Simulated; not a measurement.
# Si63BC64 (4H silicon carbide): the cost of one run

Computed with an electronic-structure code (DFT PBE, scalar-relativistic, plane waves, PAW, and further levels as typed in the inputs, unless a step's input says otherwise).

2 further runs of the same task are left out: 2 for a known fault of the program.

**1. The structure to begin with**

The structure is trigonal, space group P3m1 (No. 156). Conventional cell: a = 12.316 Å, b = 12.316 Å, c = 10.082 Å, α = 90.00°, β = 90.00°, γ = 120.00°. B (site symmetry 3m) has 4 C at 1.89 Å as nearest neighbours. Around Si (site symmetry 1) lie 4 C at 1.89 Å. Si (site symmetry m) has 4 C at 1.89 Å as nearest neighbours. C (site symmetry 3m) has 3 Si at 1.89 Å and 1 B at 1.89 Å as nearest neighbours. Around C (site symmetry 1) lie 4 Si at 1.89 Å. C (site symmetry m) has 4 Si at 1.89 Å as nearest neighbours. Only part of the 40 independent sites is listed.

The input asks for a charge of -1 e on the cell.

As a file:

```
CELL_PARAMETERS angstrom
12.31600 0.00000 0.00000
-6.15800 10.66597 0.00000
0.00000 0.00000 10.08200
ATOMIC_POSITIONS crystal
B 0.00000 0.00000 0.00000
Si 0.00000 0.25000 0.00000
Si 0.00000 0.50000 0.00000
Si 0.00000 0.75000 0.00000
Si 0.25000 0.00000 0.00000
Si 0.25000 0.25000 0.00000
Si 0.25000 0.50000 0.00000
Si 0.25000 0.75000 0.00000
Si 0.50000 0.00000 0.00000
Si 0.50000 0.25000 0.00000
Si 0.50000 0.50000 0.00000
Si 0.50000 0.75000 0.00000
Si 0.75000 0.00000 0.00000
Si 0.75000 0.25000 0.00000
Si 0.75000 0.50000 0.00000
Si 0.75000 0.75000 0.00000
C 0.00000 0.00000 0.18750
C 0.00000 0.25000 0.18750
C 0.00000 0.50000 0.18750
C 0.00000 0.75000 0.18750
C 0.25000 0.00000 0.18750
C 0.25000 0.25000 0.18750
C 0.25000 0.50000 0.18750
C 0.25000 0.75000 0.18750
C 0.50000 0.00000 0.18750
C 0.50000 0.25000 0.18750
C 0.50000 0.50000 0.18750
C 0.50000 0.75000 0.18750
C 0.75000 0.00000 0.18750
C 0.75000 0.25000 0.18750
C 0.75000 0.50000 0.18750
C 0.75000 0.75000 0.18750
Si 0.08333 0.16667 0.25000
Si 0.08333 0.41667 0.25000
Si 0.08333 0.66667 0.25000
Si 0.08333 0.91667 0.25000
Si 0.33333 0.16667 0.25000
Si 0.33333 0.41667 0.25000
Si 0.33333 0.66667 0.25000
Si 0.33333 0.91667 0.25000
Si 0.58333 0.16667 0.25000
Si 0.58333 0.41667 0.25000
Si 0.58333 0.66667 0.25000
Si 0.58333 0.91667 0.25000
Si 0.83333 0.16667 0.25000
Si 0.83333 0.41667 0.25000
Si 0.83333 0.66667 0.25000
Si 0.83333 0.91667 0.25000
C 0.08333 0.16667 0.43750
C 0.08333 0.41667 0.43750
C 0.08333 0.66667 0.43750
C 0.08333 0.91667 0.43750
C 0.33333 0.16667 0.43750
C 0.33333 0.41667 0.43750
C 0.33333 0.66667 0.43750
C 0.33333 0.91667 0.43750
C 0.58333 0.16667 0.43750
C 0.58333 0.41667 0.43750
C 0.58333 0.66667 0.43750
C 0.58333 0.91667 0.43750
C 0.83333 0.16667 0.43750
C 0.83333 0.41667 0.43750
C 0.83333 0.66667 0.43750
C 0.83333 0.91667 0.43750
Si 0.16667 0.08333 0.50000
Si 0.16667 0.33333 0.50000
Si 0.16667 0.58333 0.50000
Si 0.16667 0.83333 0.50000
Si 0.41667 0.08333 0.50000
Si 0.41667 0.33333 0.50000
Si 0.41667 0.58333 0.50000
Si 0.41667 0.83333 0.50000
Si 0.66667 0.08333 0.50000
Si 0.66667 0.33333 0.50000
Si 0.66667 0.58333 0.50000
Si 0.66667 0.83333 0.50000
Si 0.91667 0.08333 0.50000
Si 0.91667 0.33333 0.50000
Si 0.91667 0.58333 0.50000
Si 0.91667 0.83333 0.50000
C 0.16667 0.08333 0.68750
C 0.16667 0.33333 0.68750
C 0.16667 0.58333 0.68750
C 0.16667 0.83333 0.68750
C 0.41667 0.08333 0.68750
C 0.41667 0.33333 0.68750
C 0.41667 0.58333 0.68750
C 0.41667 0.83333 0.68750
C 0.66667 0.08333 0.68750
C 0.66667 0.33333 0.68750
C 0.66667 0.58333 0.68750
C 0.66667 0.83333 0.68750
C 0.91667 0.08333 0.68750
C 0.91667 0.33333 0.68750
C 0.91667 0.58333 0.68750
C 0.91667 0.83333 0.68750
Si 0.08333 0.16667 0.75000
Si 0.08333 0.41667 0.75000
Si 0.08333 0.66667 0.75000
Si 0.08333 0.91667 0.75000
Si 0.33333 0.16667 0.75000
Si 0.33333 0.41667 0.75000
Si 0.33333 0.66667 0.75000
Si 0.33333 0.91667 0.75000
Si 0.58333 0.16667 0.75000
Si 0.58333 0.41667 0.75000
Si 0.58333 0.66667 0.75000
Si 0.58333 0.91667 0.75000
Si 0.83333 0.16667 0.75000
Si 0.83333 0.41667 0.75000
Si 0.83333 0.66667 0.75000
Si 0.83333 0.91667 0.75000
C 0.08333 0.16667 0.93750
C 0.08333 0.41667 0.93750
C 0.08333 0.66667 0.93750
C 0.08333 0.91667 0.93750
C 0.33333 0.16667 0.93750
C 0.33333 0.41667 0.93750
C 0.33333 0.66667 0.93750
C 0.33333 0.91667 0.93750
C 0.58333 0.16667 0.93750
C 0.58333 0.41667 0.93750
C 0.58333 0.66667 0.93750
C 0.58333 0.91667 0.93750
C 0.83333 0.16667 0.93750
C 0.83333 0.41667 0.93750
C 0.83333 0.66667 0.93750
C 0.83333 0.91667 0.93750
```

**2. Relaxing the atoms: Si63BC64 defect cell, no spin, charge -1**

Contents of input.yaml:

```yaml
crystal:
  lattice:
    - [12.316, 0.0, 0.0]
    - [-6.158, 10.6659688732, 0.0]
    - [0.0, 0.0, 10.082]
  atoms:
    - { symbol: B, position: [0.0, 0.0, 0.0] }
    - { symbol: Si, position: [0.0, 0.25, 0.0] }
    - { symbol: Si, position: [0.0, 0.5, 0.0] }
    - { symbol: Si, position: [0.0, 0.75, 0.0] }
    - { symbol: Si, position: [0.25, 0.0, 0.0] }
    - { symbol: Si, position: [0.25, 0.25, 0.0] }
    - { symbol: Si, position: [0.25, 0.5, 0.0] }
    - { symbol: Si, position: [0.25, 0.75, 0.0] }
    - { symbol: Si, position: [0.5, 0.0, 0.0] }
    - { symbol: Si, position: [0.5, 0.25, 0.0] }
    - { symbol: Si, position: [0.5, 0.5, 0.0] }
    - { symbol: Si, position: [0.5, 0.75, 0.0] }
    - { symbol: Si, position: [0.75, 0.0, 0.0] }
    - { symbol: Si, position: [0.75, 0.25, 0.0] }
    - { symbol: Si, position: [0.75, 0.5, 0.0] }
    - { symbol: Si, position: [0.75, 0.75, 0.0] }
    - { symbol: C, position: [0.0, 0.0, 0.1875] }
    - { symbol: C, position: [0.0, 0.25, 0.1875] }
    - { symbol: C, position: [0.0, 0.5, 0.1875] }
    - { symbol: C, position: [0.0, 0.75, 0.1875] }
    - { symbol: C, position: [0.25, 0.0, 0.1875] }
    - { symbol: C, position: [0.25, 0.25, 0.1875] }
    - { symbol: C, position: [0.25, 0.5, 0.1875] }
    - { symbol: C, position: [0.25, 0.75, 0.1875] }
    - { symbol: C, position: [0.5, 0.0, 0.1875] }
    - { symbol: C, position: [0.5, 0.25, 0.1875] }
    - { symbol: C, position: [0.5, 0.5, 0.1875] }
    - { symbol: C, position: [0.5, 0.75, 0.1875] }
    - { symbol: C, position: [0.75, 0.0, 0.1875] }
    - { symbol: C, position: [0.75, 0.25, 0.1875] }
    - { symbol: C, position: [0.75, 0.5, 0.1875] }
    - { symbol: C, position: [0.75, 0.75, 0.1875] }
    - { symbol: Si, position: [0.0833333332, 0.1666666668, 0.25] }
    - { symbol: Si, position: [0.0833333332, 0.4166666667, 0.25] }
    - { symbol: Si, position: [0.0833333332, 0.6666666668, 0.25] }
    - { symbol: Si, position: [0.0833333332, 0.9166666668, 0.25] }
    - { symbol: Si, position: [0.3333333333, 0.1666666668, 0.25] }
    - { symbol: Si, position: [0.3333333333, 0.4166666667, 0.25] }
    - { symbol: Si, position: [0.3333333333, 0.6666666668, 0.25] }
    - { symbol: Si, position: [0.3333333333, 0.9166666668, 0.25] }
    - { symbol: Si, position: [0.5833333332, 0.1666666668, 0.25] }
    - { symbol: Si, position: [0.5833333332, 0.4166666667, 0.25] }
    - { symbol: Si, position: [0.5833333332, 0.6666666668, 0.25] }
    - { symbol: Si, position: [0.5833333332, 0.9166666668, 0.25] }
    - { symbol: Si, position: [0.8333333332, 0.1666666668, 0.25] }
    - { symbol: Si, position: [0.8333333332, 0.4166666667, 0.25] }
    - { symbol: Si, position: [0.8333333332, 0.6666666668, 0.25] }
    - { symbol: Si, position: [0.8333333332, 0.9166666668, 0.25] }
    - { symbol: C, position: [0.0833333332, 0.1666666668, 0.4375] }
    - { symbol: C, position: [0.0833333332, 0.4166666667, 0.4375] }
    - { symbol: C, position: [0.0833333332, 0.6666666668, 0.4375] }
    - { symbol: C, position: [0.0833333332, 0.9166666668, 0.4375] }
    - { symbol: C, position: [0.3333333333, 0.1666666668, 0.4375] }
    - { symbol: C, position: [0.3333333333, 0.4166666667, 0.4375] }
    - { symbol: C, position: [0.3333333333, 0.6666666668, 0.4375] }
    - { symbol: C, position: [0.3333333333, 0.9166666668, 0.4375] }
    - { symbol: C, position: [0.5833333332, 0.1666666668, 0.4375] }
    - { symbol: C, position: [0.5833333332, 0.4166666667, 0.4375] }
    - { symbol: C, position: [0.5833333332, 0.6666666668, 0.4375] }
    - { symbol: C, position: [0.5833333332, 0.9166666668, 0.4375] }
    - { symbol: C, position: [0.8333333332, 0.1666666668, 0.4375] }
    - { symbol: C, position: [0.8333333332, 0.4166666667, 0.4375] }
    - { symbol: C, position: [0.8333333332, 0.6666666668, 0.4375] }
    - { symbol: C, position: [0.8333333332, 0.9166666668, 0.4375] }
    - { symbol: Si, position: [0.1666666668, 0.0833333332, 0.5] }
    - { symbol: Si, position: [0.1666666668, 0.3333333333, 0.5] }
    - { symbol: Si, position: [0.1666666668, 0.5833333332, 0.5] }
    - { symbol: Si, position: [0.1666666668, 0.8333333332, 0.5] }
    - { symbol: Si, position: [0.4166666667, 0.0833333332, 0.5] }
    - { symbol: Si, position: [0.4166666667, 0.3333333333, 0.5] }
    - { symbol: Si, position: [0.4166666667, 0.5833333332, 0.5] }
    - { symbol: Si, position: [0.4166666667, 0.8333333332, 0.5] }
    - { symbol: Si, position: [0.6666666668, 0.0833333332, 0.5] }
    - { symbol: Si, position: [0.6666666668, 0.3333333333, 0.5] }
    - { symbol: Si, position: [0.6666666668, 0.5833333332, 0.5] }
    - { symbol: Si, position: [0.6666666668, 0.8333333332, 0.5] }
    - { symbol: Si, position: [0.9166666668, 0.0833333332, 0.5] }
    - { symbol: Si, position: [0.9166666668, 0.3333333333, 0.5] }
    - { symbol: Si, position: [0.9166666668, 0.5833333332, 0.5] }
    - { symbol: Si, position: [0.9166666668, 0.8333333332, 0.5] }
    - { symbol: C, position: [0.1666666668, 0.0833333332, 0.6875] }
    - { symbol: C, position: [0.1666666668, 0.3333333333, 0.6875] }
    - { symbol: C, position: [0.1666666668, 0.5833333332, 0.6875] }
    - { symbol: C, position: [0.1666666668, 0.8333333332, 0.6875] }
    - { symbol: C, position: [0.4166666667, 0.0833333332, 0.6875] }
    - { symbol: C, position: [0.4166666667, 0.3333333333, 0.6875] }
    - { symbol: C, position: [0.4166666667, 0.5833333332, 0.6875] }
    - { symbol: C, position: [0.4166666667, 0.8333333332, 0.6875] }
    - { symbol: C, position: [0.6666666668, 0.0833333332, 0.6875] }
    - { symbol: C, position: [0.6666666668, 0.3333333333, 0.6875] }
    - { symbol: C, position: [0.6666666668, 0.5833333332, 0.6875] }
    - { symbol: C, position: [0.6666666668, 0.8333333332, 0.6875] }
    - { symbol: C, position: [0.9166666668, 0.0833333332, 0.6875] }
    - { symbol: C, position: [0.9166666668, 0.3333333333, 0.6875] }
    - { symbol: C, position: [0.9166666668, 0.5833333332, 0.6875] }
    - { symbol: C, position: [0.9166666668, 0.8333333332, 0.6875] }
    - { symbol: Si, position: [0.0833333332, 0.1666666668, 0.75] }
    - { symbol: Si, position: [0.0833333332, 0.4166666667, 0.75] }
    - { symbol: Si, position: [0.0833333332, 0.6666666668, 0.75] }
    - { symbol: Si, position: [0.0833333332, 0.9166666668, 0.75] }
    - { symbol: Si, position: [0.3333333333, 0.1666666668, 0.75] }
    - { symbol: Si, position: [0.3333333333, 0.4166666667, 0.75] }
    - { symbol: Si, position: [0.3333333333, 0.6666666668, 0.75] }
    - { symbol: Si, position: [0.3333333333, 0.9166666668, 0.75] }
    - { symbol: Si, position: [0.5833333332, 0.1666666668, 0.75] }
    - { symbol: Si, position: [0.5833333332, 0.4166666667, 0.75] }
    - { symbol: Si, position: [0.5833333332, 0.6666666668, 0.75] }
    - { symbol: Si, position: [0.5833333332, 0.9166666668, 0.75] }
    - { symbol: Si, position: [0.8333333332, 0.1666666668, 0.75] }
    - { symbol: Si, position: [0.8333333332, 0.4166666667, 0.75] }
    - { symbol: Si, position: [0.8333333332, 0.6666666668, 0.75] }
    - { symbol: Si, position: [0.8333333332, 0.9166666668, 0.75] }
    - { symbol: C, position: [0.0833333332, 0.1666666668, 0.9375] }
    - { symbol: C, position: [0.0833333332, 0.4166666667, 0.9375] }
    - { symbol: C, position: [0.0833333332, 0.6666666668, 0.9375] }
    - { symbol: C, position: [0.0833333332, 0.9166666668, 0.9375] }
    - { symbol: C, position: [0.3333333333, 0.1666666668, 0.9375] }
    - { symbol: C, position: [0.3333333333, 0.4166666667, 0.9375] }
    - { symbol: C, position: [0.3333333333, 0.6666666668, 0.9375] }
    - { symbol: C, position: [0.3333333333, 0.9166666668, 0.9375] }
    - { symbol: C, position: [0.5833333332, 0.1666666668, 0.9375] }
    - { symbol: C, position: [0.5833333332, 0.4166666667, 0.9375] }
    - { symbol: C, position: [0.5833333332, 0.6666666668, 0.9375] }
    - { symbol: C, position: [0.5833333332, 0.9166666668, 0.9375] }
    - { symbol: C, position: [0.8333333332, 0.1666666668, 0.9375] }
    - { symbol: C, position: [0.8333333332, 0.4166666667, 0.9375] }
    - { symbol: C, position: [0.8333333332, 0.6666666668, 0.9375] }
    - { symbol: C, position: [0.8333333332, 0.9166666668, 0.9375] }
total_charge: -1
scf:
  occupations: { method: fixed }
output:
  forces: true
  stress: false
  eigenvalues: true
  efg: {}
  charged_corrections: { epsilon: 10.0 }
hamiltonian:
  xc: pbe
kpoints:
  mp_grid: { grid: [1, 1, 1] }
basis:
  ecutwfc: 450
relax:
  f_tol: 0.02
  max_steps: 40
```

Run with:

```sh
> dft run input.yaml --threads 16 --pin off --max-ram 40960MiB --backend cpu --events-out ev --progress --plain --runs-dir out
```

What time and memory should one allow on 16 threads of Intel Xeon Platinum 8375C at 2.90GHz (Ice Lake), shared host?

About 21 s, with a peak of 2.2 GiB.
